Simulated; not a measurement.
# Ir: the cost of one run

Program: an electronic-structure code. Level of theory: DFT PBEsol, scalar-relativistic, plane waves, PAW. These are calculated values, not measurements.

## 1. Starting point

The structure is trigonal, space group R-3m (No. 166). The conventional cell has a = 2.909 Å, b = 2.909 Å, c = 5.635 Å, α = 90.00°, β = 90.00°, γ = 120.00°. Ir (site symmetry -3m) has 6 Ir at 2.52 Å as nearest neighbours.

As a file:

```
Ir
1.0
     1.45463    0.83983    1.87840
    -1.45463    0.83983    1.87840
     0.00000   -1.67966    1.87840
Ir
1
Cartesian
  0.0000 0.0000 0.0000
```

This is candidate A: alpha-mercury type (R-3m, No. 166).

(A quick probe on a coarse mesh, which set the mesh and smearing, is not shown.)

## 3. Coarse relaxation (candidate A)

Input file input.yaml:

```yaml
crystal:
  lattice:
    - [1.4546275081, 0.8398295834, 1.878402889]
    - [-1.4546275081, 0.8398295834, 1.878402889]
    - [0.0, -1.6796591668, 1.878402889]
  atoms:
    - { symbol: Ir, position: [0.0, 0.0, 0.0] }
basis:
  ecutwfc: 420
kpoints:
  mp_grid: { grid: [9, 9, 9] }
hamiltonian:
  xc: pbesol
scf:
  occupations: { method: gaussian, width: 0.1 }
  lower_state_search: "off"
output:
  forces: true
  stress: true
  eigenvalues: true
relax:
  adjacent_minimum: "off"
  f_tol: 0.04
  max_steps: 70
  cell: { stress_tol: 0.4 }
```

What time and memory should one allow on 1 thread of an x86-64 CPU, shared host?

About 5.5 s, with a peak of 0.32 GiB.
